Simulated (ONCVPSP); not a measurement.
# Probing ONCVPSP with odd inputs (Pb, ONCV)

Aim: generate and test a potential, then make single odd or senseless changes to its input and see how the program answers each.

The numbers are computed with ONCVPSP 4.0.1 (LDA (Perdew-Zunger), scalar-relativistic, spin-unpolarised reference atom).

8 further runs of the same task are left out: 7 that didn't finish, 1 set aside as unsound or not needed.

## Step 1: The design

The settings as typed:

| Item | Value |
| --- | --- |
| element | lead (Pb, Z = 82) |
| type | optimised norm-conserving Vanderbilt (ONCV) |
| frozen core | [Kr] 4d10 4f14 |
| valence charge | 22 |
| reference configuration | 5s2 5p6 5d10 6s1 6p3 |
| partial waves | 5s+6s: rc 1.55 bohr, ncon 4, nbas 7, qcut 9.3 1/bohr, 3 projectors, debl 3.3 Ha; 5p+6p: rc 1.30 bohr, ncon 3, nbas 6, qcut 12.3 1/bohr, 2 projectors; 5d: rc 1.75 bohr, ncon 4, nbas 9, qcut 9.6 1/bohr, 2 projectors, debl 1.2 Ha |
| local potential | polynomial inside 1.05 bohr (lpopt 3, dvloc0 4 Ha) |
| core correction | polynomial model core, fcfact 0.45 |

The nodes and maxima of the atom's own shells, from an earlier all-electron run, set the scale for the radii.

All-electron outer shells of the reference configuration (LDA (Perdew-Zunger), scalar-relativistic, ld1.x):

```tsv
shell	level (eV)	outermost node (bohr)	outermost maximum (bohr)
4d	-403.77	0.19	0.39
5s	-146.23	0.45	0.78
4f	-135.08	–	0.35
5p	-87.76	0.49	0.88
5d	-22.97	0.52	1.07
6s	-13.44	1.01	1.95
6p	-4.41	1.18	2.57
```

## Step 2: The unchanged input

Contents of Pb.dat:

```
# ATOM AND REFERENCE CONFIGURATION
# atsym  z   nc   nv     iexc    psfile
  Pb 82.00   10    5        3      upf
#
#   n    l    f
    1    0    2.00
    2    0    2.00
    2    1    6.00
    3    0    2.00
    3    1    6.00
    3    2   10.00
    4    0    2.00
    4    1    6.00
    4    2   10.00
    4    3   14.00
    5    0    2.00
    5    1    6.00
    5    2   10.00
    6    0    1.00
    6    1    3.00
#
# PSEUDOPOTENTIAL AND OPTIMIZATION
# lmax
    2
#
#   l,   rc,      ep,       ncon, nbas, qcut
    0    1.55    0.00    4    7    9.30
    1    1.30    0.00    3    6   12.30
    2    1.75    0.00    4    9    9.60
#
# LOCAL POTENTIAL
# lloc, lpopt,  rc(5),   dvloc0
    4    3    1.05    4.00
#
# VANDERBILT-KLEINMAN-BYLANDER PROJECTORs
# l, nproj, debl
    0    3    3.30
    1    2    3.30
    2    2    1.20
#
# MODEL CORE CHARGE
# icmod, fcfact, rcfact
    1    0.45    0.00
#
# LOG DERIVATIVE ANALYSIS
# epsh1, epsh2, depsh
   -7.00    5.00    0.04
#
# OUTPUT GRID
# rlmax, drl
    6.00    0.01
#
# TEST CONFIGURATIONS
# ncnf
    4
# nvcnf
#   n    l    f
    5
    5    0    2.00
    5    1    6.00
    5    2   10.00
    6    0    2.00
    6    1    2.00
#
    5
    5    0    2.00
    5    1    6.00
    5    2   10.00
    6    0    2.00
    6    1    1.00
#
    5
    5    0    2.00
    5    1    6.00
    5    2   10.00
    6    0    2.00
    6    1    0.00
#
    5
    5    0    2.00
    5    1    6.00
    5    2   10.00
    6    0    0.00
    6    1    0.00
#
```

Launch:

```
$ oncvpsp.x < Pb.dat > Pb.out
```

What the program wrote to Pb.out (without the consistency checks and plot data):

```text
ONCVPSP  (Optimized Norm-Conservinng Vanderbilt PSeudopotential)
scalar-relativistic version 4.0.1

#   n    l    f        energy (Ha)
    1    0    2.00    -3.2365561E+03
    2    0    2.00    -5.7899478E+02
    2    1    6.00    -4.9676656E+02
    3    0    2.00    -1.3902654E+02
    3    1    6.00    -1.1545688E+02
    3    2   10.00    -9.1398498E+01
    4    0    2.00    -3.1499812E+01
    4    1    6.00    -2.3775001E+01
    4    2   10.00    -1.4838276E+01
    4    3   14.00    -4.9641120E+00
    5    0    2.00    -5.3739449E+00
    5    1    6.00    -3.2249754E+00
    5    2   10.00    -8.4422559E-01
    6    0    1.00    -4.9388421E-01
    6    1    3.00    -1.6222067E-01

Reference configufation results
  iterations    21
  all-electron total energy (Ha)   -2.08703777D+04

Begin loop to  construct optimized pseudo wave functions
and semi-local pseudopoentials for all angular momenta

   Wellstate for l =  0  n =  8
     eigenvalue =   2.8061
     asymptotic potential =   3.3061
     half-point radius =  3.3989

Calculating optimized projector #   1

 for l=   0

    Fraction of norm inside rc  0.984097
    Optimizing pswf for qcut=   9.30 a_B^-1,  ecut=  43.22 Ha
    Residual kinetic energy error=  3.13D-07 Ha

    Energy error per electron        Cutoff
         Ha          eV             Ha
         0.01000     0.27211       21.31
         0.00100     0.02721       27.82
         0.00010     0.00272       32.76
         0.00001     0.00027       36.99

Calculating optimized projector #   2

 for l=   0

    Fraction of norm inside rc  0.154463
    Optimizing pswf for qcut=   9.30 a_B^-1,  ecut=  43.22 Ha
    Residual kinetic energy error=  1.04D-06 Ha

    Energy error per electron        Cutoff
         Ha          eV             Ha
         0.01000     0.27211       20.82
         0.00100     0.02721       28.85
         0.00010     0.00272       34.56
         0.00001     0.00027       39.08

Calculating optimized projector #   3

 for l=   0

    Fraction of norm inside rc  0.086038
    Optimizing pswf for qcut=   9.30 a_B^-1,  ecut=  43.22 Ha
    Residual kinetic energy error=  4.35D-06 Ha

    Energy error per electron        Cutoff
         Ha          eV             Ha
         0.01000     0.27211       23.05
         0.00100     0.02721       31.09
         0.00010     0.00272       37.03
         0.00001     0.00027       41.93

Calculating optimized projector #   1

 for l=   1

    Fraction of norm inside rc  0.849873
    Optimizing pswf for qcut=  12.31 a_B^-1,  ecut=  75.75 Ha
    Residual kinetic energy error=  1.93D-07 Ha

    Energy error per electron        Cutoff
         Ha          eV             Ha
         0.01000     0.27211       37.66
         0.00100     0.02721       47.94
         0.00010     0.00272       55.83
         0.00001     0.00027       62.42

Calculating optimized projector #   2

 for l=   1

    Fraction of norm inside rc  0.032751
    Optimizing pswf for qcut=  12.31 a_B^-1,  ecut=  75.75 Ha
    Residual kinetic energy error=  1.93D-08 Ha

    Energy error per electron        Cutoff
         Ha          eV             Ha
         0.01000     0.27211       24.26
         0.00100     0.02721       40.04
         0.00010     0.00272       50.70
         0.00001     0.00027       58.77

   Wellstate for l =  2  n =  6
     eigenvalue =   0.3558
     asymptotic potential =   0.8558
     half-point radius =  4.6756

Calculating optimized projector #   1

 for l=   2

    Fraction of norm inside rc  0.833026
    Optimizing pswf for qcut=   9.61 a_B^-1,  ecut=  46.19 Ha
    Residual kinetic energy error=  1.05D-08 Ha

    Energy error per electron        Cutoff
         Ha          eV             Ha
         0.01000     0.27211       20.99
         0.00100     0.02721       26.84
         0.00010     0.00272       32.06
         0.00001     0.00027       36.27

Calculating optimized projector #   2

 for l=   2

    Fraction of norm inside rc  0.065343
    Optimizing pswf for qcut=   9.61 a_B^-1,  ecut=  46.19 Ha
    Residual kinetic energy error=  1.60D-09 Ha

    Energy error per electron        Cutoff
         Ha          eV             Ha
         0.01000     0.27211       16.38
         0.00100     0.02721       22.78
         0.00010     0.00272       28.47
         0.00001     0.00027       33.29

Construct Vanderbilt / Kleinmman-Bylander projectors

B matrix Hermiticity error, ll=   0
   1   2    1.2309E-03
   1   3    1.5537E-03
   2   3   -2.8676E-04

  Orthonormal projector coefficients  1.8993E+01  4.3119E+00  8.7267E-01

B matrix Hermiticity error, ll=   1
   1   2    4.7514E-04

  Orthonormal projector coefficients  1.1123E+01  8.2448E-01

B matrix Hermiticity error, ll=   2
   1   2    1.4864E-04

  Orthonormal projector coefficients  2.9470E+00  6.9464E-01

Model core correction analysis
  based on d2Exc/dn_idn_j

d2excae - all-electron derivatives

   -2.776970D-02   -2.447799D-02   -1.539480D-02   -2.404531D-03
   -1.125308D-03
   -2.447802D-02   -2.394209D-02   -1.764260D-02   -3.016243D-03
   -1.122149D-03
   -1.539494D-02   -1.764288D-02   -1.688521D-02   -4.569726D-03
   -1.232708D-03
   -2.404543D-03   -3.016241D-03   -4.569193D-03   -3.162332D-03
   -8.330142D-04
   -1.125321D-03   -1.122158D-03   -1.232586D-03   -8.330310D-04
   -2.516626D-04

d2excps - pseudofunction derivatives with no core correction

   -5.203918D-02   -3.404433D-02   -1.957489D-02   -5.167594D-03
   -1.885485D-03
   -3.404538D-02   -3.203821D-02   -2.177534D-02   -3.915059D-03
   -1.631688D-03
   -1.957554D-02   -2.177578D-02   -1.894926D-02   -4.981272D-03
   -1.482742D-03
   -5.168527D-03   -3.915363D-03   -4.981370D-03   -3.484846D-03
   -9.061853D-04
   -1.885614D-03   -1.631717D-03   -1.482603D-03   -9.060482D-04
   -2.870269D-04

rms 2nd derivative error    6.099578E-03

Polynomial model core charge

d2excps - pseudofunction derivatives with core correction

   -2.415841D-02   -2.246106D-02   -1.459683D-02   -2.252247D-03
   -1.063326D-03
   -2.246101D-02   -2.464215D-02   -1.829525D-02   -2.872281D-03
   -1.159822D-03
   -1.459692D-02   -1.829553D-02   -1.719742D-02   -4.545973D-03
   -1.273894D-03
   -2.252339D-03   -2.872519D-03   -4.546056D-03   -3.153314D-03
   -8.250839D-04
   -1.063334D-03   -1.159831D-03   -1.273771D-03   -8.249653D-04
   -2.539928D-04

rms 2nd derivative error    9.796676E-04

Pseudoatom total energy -194.833955

Diagnostic tests using Vanderbilt-Kleinman-Bylander pseudopotentials
  1 or more projectors used as specified by nproj input data

   l    rcore       rmatch      e in        delta e   norm test  slope test

   0   1.5543687   1.6015627  -5.3739449   0.0000110   1.0003776   1.0003427
   0   1.5543687   1.6015627  -0.4938842   0.0000062   1.0000642   1.0000448
   0   1.5543687   1.6015627   2.8061158   0.0000602   1.0004338   1.0004338

   1   1.3068104   1.3464880  -3.2249754  -0.0000055   1.0002686   1.0002917
   1   1.3068104   1.3464880  -0.1622207   0.0000135   1.0001401   1.0001064

   2   1.7519175   1.8051095  -0.8442256   0.0000010   1.0001562   1.0001750
   2   1.7519175   1.8051095   0.3557744   0.0000171   1.0003425   1.0003425

 Testing for bound ghosts
   n   l    E NL Schr. Eq   E Basis Diag.   E Cutoff

   1   0       -5.373934       -5.373932    110.02
   2   0       -0.493878       -0.476936    110.02

   2   1       -3.224981       -3.224958     91.18
   3   1       -0.162207        0.033936     91.18

   3   2       -0.844225       -0.844141    144.72

 Testing for highly-localized positive-energy ghosts
       l    <radius>/rc     E Basis Diag.   E Cutoff

       0        0.549588       22.422361    110.02  WARNING - GHOST(+)

Test configuration 0

   n   l     f        eae           eps        diff
   1   0  2.0000-3236.55605255
   2   0  2.0000 -578.99478251
   2   1  6.0000 -496.76656471
   3   0  2.0000 -139.02654080
   3   1  6.0000 -115.45687644
   3   2 10.0000  -91.39849798
   4   0  2.0000  -31.49981223
   4   1  6.0000  -23.77500104
   4   2 10.0000  -14.83827567
   4   3 14.0000   -4.96411198
   5   0  2.0000   -5.37394487   -5.37393390    1.10D-05
   5   1  6.0000   -3.22497537   -3.22498091   -5.53D-06
   5   2 10.0000   -0.84422559   -0.84422455    1.04D-06
   6   0  1.0000   -0.49388421   -0.49387804    6.18D-06
   6   1  3.0000   -0.16222067   -0.16220719    1.35D-05

    Total energies and differences
      AE_ref= -2.08703777D+04  AE_tst= -2.08703777D+04  dif=  0.00D+00
      PS_ref= -1.94833955D+02  PS_tst= -1.94833955D+02  dif=  0.00D+00
      PSP excitation error=  0.00D+00

Test configuration 1

   n   l     f        eae           eps        diff
   1   0  2.0000-3236.48853917
   2   0  2.0000 -578.92844164
   2   1  6.0000 -496.70031220
   3   0  2.0000 -138.95969404
   3   1  6.0000 -115.39004793
   3   2 10.0000  -91.33177951
   4   0  2.0000  -31.43277750
   4   1  6.0000  -23.70799191
   4   2 10.0000  -14.77132565
   4   3 14.0000   -4.89718319
   5   0  2.0000   -5.30744169   -5.30556736    1.87D-03
   5   1  6.0000   -3.15885892   -3.15864802    2.11D-04
   5   2 10.0000   -0.78228232   -0.78239522   -1.13D-04
   6   0  2.0000   -0.45289292   -0.45273502    1.58D-04
   6   1  2.0000   -0.13634936   -0.13634243    6.94D-06

    Total energies and differences
      AE_ref= -2.08703777D+04  AE_tst= -2.08707018D+04  dif= -3.24D-01
      PS_ref= -1.94833955D+02  PS_tst= -1.95158110D+02  dif= -3.24D-01
      PSP excitation error= -1.48D-05

Test configuration 2

   n   l     f        eae           eps        diff
   1   0  2.0000-3236.77572229
   2   0  2.0000 -579.21464547
   2   1  6.0000 -496.98660323
   3   0  2.0000 -139.24573262
   3   1  6.0000 -115.67609672
   3   2 10.0000  -91.61777698
   4   0  2.0000  -31.71873795
   4   1  6.0000  -23.99394411
   4   2 10.0000  -15.05724932
   4   3 14.0000   -5.18308306
   5   0  2.0000   -5.59313997   -5.59120806    1.93D-03
   5   1  6.0000   -3.44459510   -3.44436144    2.34D-04
   5   2 10.0000   -1.06665071   -1.06674990   -9.92D-05
   6   0  2.0000   -0.71999536   -0.71980998    1.85D-04
   6   1  1.0000   -0.37312840   -0.37310697    2.14D-05

    Total energies and differences
      AE_ref= -2.08703777D+04  AE_tst= -2.08704507D+04  dif= -7.31D-02
      PS_ref= -1.94833955D+02  PS_tst= -1.94906918D+02  dif= -7.30D-02
      PSP excitation error= -1.14D-04

Test configuration 3

   n   l     f        eae           eps        diff
   1   0  2.0000-3237.11499274
   2   0  2.0000 -579.55193685
   2   1  6.0000 -497.32406204
   3   0  2.0000 -139.58260325
   3   1  6.0000 -116.01298497
   3   2 10.0000  -91.95457894
   4   0  2.0000  -32.05535157
   4   1  6.0000  -24.33052618
   4   2 10.0000  -15.39376024
   4   3 14.0000   -5.51951890
   5   0  2.0000   -5.92877314   -5.92691803    1.86D-03
   5   1  6.0000   -3.78005299   -3.77980974    2.43D-04
   5   2 10.0000   -1.39899472   -1.39907345   -7.87D-05
   6   0  2.0000   -1.02446505   -1.02425529    2.10D-04

    Total energies and differences
      AE_ref= -2.08703777D+04  AE_tst= -2.08699450D+04  dif=  4.33D-01
      PS_ref= -1.94833955D+02  PS_tst= -1.94400952D+02  dif=  4.33D-01
      PSP excitation error= -3.27D-04

Test configuration 4

   n   l     f        eae           eps        diff
   1   0  2.0000-3238.03592830
   2   0  2.0000 -580.46353327
   2   1  6.0000 -498.23593052
   3   0  2.0000 -140.49356934
   3   1  6.0000 -116.92394505
   3   2 10.0000  -92.86508986
   4   0  2.0000  -32.96536387
   4   1  6.0000  -25.24028407
   4   2 10.0000  -16.30305982
   4   3 14.0000   -6.42835299
   5   0  2.0000   -6.83140212   -6.83574074   -4.34D-03
   5   1  6.0000   -4.67947453   -4.68015466   -6.80D-04
   5   2 10.0000   -2.27599856   -2.27597961    1.90D-05

    Total energies and differences
      AE_ref= -2.08703777D+04  AE_tst= -2.08671494D+04  dif=  3.23D+00
      PS_ref= -1.94833955D+02  PS_tst= -1.91604158D+02  dif=  3.23D+00
      PSP excitation error= -1.55D-03
```

Run time: 3.3 s. Hardware: 1 thread, shared host.

All-electron and pseudo partial waves u(r) = r·R(r), from the program's wave files:

| r (bohr) | 5p AE | 5p PS |
| --- | --- | --- |
| 0.088 | 0.2298 | 0.0115 |
| 0.175 | 0.2214 | 0.0509 |
| 0.262 | -0.4898 | 0.1304 |
| 0.350 | -0.6363 | 0.2616 |
| 0.438 | -0.2766 | 0.4415 |
| 0.525 | 0.2299 | 0.6487 |
| 0.612 | 0.6751 | 0.8545 |
| 0.700 | 0.9842 | 1.0277 |
| 0.788 | 1.1500 | 1.1404 |
| 0.875 | 1.2003 | 1.1822 |
| 0.962 | 1.1714 | 1.1599 |
| 1.050 | 1.0924 | 1.0879 |
| 1.138 | 0.9867 | 0.9857 |
| 1.225 | 0.8722 | 0.8719 |
| 1.312 | 0.7579 | 0.7577 |
| 1.400 | 0.6488 | 0.6486 |
| 1.487 | 0.5507 | 0.5506 |
| 1.575 | 0.4627 | 0.4626 |
| 1.662 | 0.3870 | 0.3869 |
| 1.750 | 0.3212 | 0.3211 |
| 1.838 | 0.2654 | 0.2653 |
| 1.925 | 0.2189 | 0.2189 |
| 2.012 | 0.1800 | 0.1800 |
| 2.100 | 0.1473 | 0.1473 |
| 2.188 | 0.1203 | 0.1203 |
| 2.275 | 0.0983 | 0.0982 |

Densities times 4π (e/bohr³); a dash where the program caps the true core:

| r (bohr) | pseudo valence | true core | model core |
| --- | --- | --- | --- |
| 0.088 | 7.146 | – | 368.2 |
| 0.262 | 9.742 | – | 329 |
| 0.438 | 17.66 | – | 205.4 |
| 0.612 | 26.6 | 84.66 | 74.34 |
| 0.788 | 27.71 | 14.81 | 14.81 |
| 0.962 | 20.91 | 2.821 | 2.821 |
| 1.138 | 12.81 | 0.5817 | 0.5817 |
| 1.312 | 7.249 | 0.1325 | 0.1325 |
| 1.487 | 4.071 | 0.03176 | 0.03176 |
| 1.662 | 2.375 | 0.007939 | 0.007939 |
| 1.838 | 1.459 | 0.002025 | 0.002025 |
| 2.012 | 0.9538 | 0.0005392 | 0.0005392 |
| 2.188 | 0.6526 | 0.0001443 | 0.0001443 |

## Step 3: Transferability, from the output's test configurations

Energies count from the reference configuration 5s2 5p6 5d10 6s1 6p3; the error is all-electron less pseudo.

```tsv
valence configuration	charge	ΔE all-electron (eV)	error AE − PS (meV)
5s2 5p6 5d10 6s2 6p2	0	-8.821	-0.4
5s2 5p6 5d10 6s2 6p1	+1	-1.989	-3.1
5s2 5p6 5d10 6s2 6p0	+2	11.774	-8.9
5s2 5p6 5d10 6s0 6p0	+4	87.845	-42
```

[end of part 1 of 2]
